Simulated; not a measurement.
# Ge6F: the cost of one run

Program: an electronic-structure code. Level of theory: DFT PBE, scalar-relativistic, plane waves, PAW. These are calculated values, not measurements.

2 further runs of the same task are left out: 2 set aside as unsound or not needed.

## (1) The starting structure

Symmetry: Pm, No. 6, monoclinic system. Conventional cell: a = 5.762 Å, b = 4.074 Å, c = 19.524 Å, α = 90.00°, β = 90.00°, γ = 90.00°. Ge (site symmetry m) is surrounded by 3 Ge at 2.49 Å. Around Ge (site symmetry m) lie 4 Ge at 2.49 Å. Around Ge (site symmetry m) lie 3 Ge at 2.45 to 2.49 Å and 2 F at 2.60 Å. Ge (site symmetry m) has 1 F at 2.11 Å as nearest neighbours. Around F (site symmetry m) lie 3 Ge at 2.11 to 2.60 Å.

Structure file:

```cif
data_structure
_symmetry_space_group_name_H-M 'Pm'
_symmetry_Int_Tables_number 6
_cell_length_a 5.7616
_cell_length_b 4.0741
_cell_length_c 19.5242
_cell_angle_alpha 90.000
_cell_angle_beta 90.000
_cell_angle_gamma 90.000
_cell_volume 458.29
loop_
_atom_site_label
_atom_site_type_symbol
_atom_site_symmetry_multiplicity
_atom_site_Wyckoff_symbol
_atom_site_fract_x
_atom_site_fract_y
_atom_site_fract_z
_atom_site_occupancy
Ge1 Ge 1 b 0.00000 0.50000 0.20487 1
Ge2 Ge 1 a 0.25000 0.00000 0.20487 1
Ge3 Ge 1 a 0.50052 0.00000 0.30874 1
Ge4 Ge 1 b 0.74948 0.50000 0.30874 1
Ge5 Ge 1 b 0.00692 0.50000 0.41099 1
Ge6 Ge 1 a 0.24308 0.00000 0.41099 1
F1 F 1 a 0.00692 0.00000 0.49376 1
```

This is the geometry of the first run shown, built on a cell relaxed beforehand with the same method.

## (2) The scan

Atoms count from 1 in the order of the input.

F is moved over the surface cell; relaxed at each place: the height of the adsorbate's atoms; substrate rigid; the origin of the map has the adsorbate above Ge5.

The axes are (1) position of F7 along the first surface vector, from above Ge5: 6 values from 0.000 to 0.833, periodic; (2) position of F7 along the second surface vector, from above Ge5: 6 values from 0.000 to 0.833, periodic.

Relaxed at each point: the height of the adsorbate's atoms; substrate rigid. Points are written as (first, second).

The two vectors of the plane (Å): (4.074, 0.000, 0.000); (0.000, 5.762, 0.000).

## (3) Point (3/6, 0/6) of the map's two axes

The input, input.yaml:

```yaml
crystal:
  lattice:
    - [4.0740542126, 0.0, 0.0]
    - [0.0, 5.7615827213, 0.0]
    - [0.0, 0.0, 19.5242196736]
  atoms:
    - { symbol: Ge, position: [0.5, 0.0, 0.2048737449] }
    - { symbol: Ge, position: [0.0, 0.25, 0.2048737449] }
    - { symbol: Ge, position: [0.0, 0.5005156572, 0.3087424246] }
    - { symbol: Ge, position: [0.5, 0.7494843428, 0.3087424246] }
    - { symbol: Ge, position: [0.5, 0.0069199665, 0.4109879835] }
    - { symbol: Ge, position: [0.0, 0.2430800335, 0.4109879835] }
    - { symbol: F, position: [1.0, 0.0069199665, 0.4937601366] }
basis:
  ecutwfc: 420
kpoints:
  mp_grid: { grid: [7, 5, 1] }
hamiltonian:
  xc: pbe
  pseudopotentials: { kind: paw, paw: { folder: soft_1 } }
scf:
  occupations: { method: gaussian, width: 0.1 }
output:
  forces: true
  eigenvalues: true
relax:
  adjacent_minimum: "off"
  f_tol: 0.025
  max_steps: 16
  constraints: [{ sites: [0, 1, 2, 3, 4, 5] }, { sites: [6], fix: xy }]
efield:
  axis: 3
  dipole_correction: true
  ramp_width: 0.04
```

Started as:

```bash
dft run input.yaml --threads 4 --pin off --max-ram 12288MiB --backend cpu --events-out ev --progress --plain --runs-dir out
```

**Question.** How long does this run take on 4 threads of Intel Xeon Platinum 8259CL at 2.50GHz (Skylake/Cascade Lake), shared host, and how much memory does it need?

About 17 s, with a peak of 1 GiB.
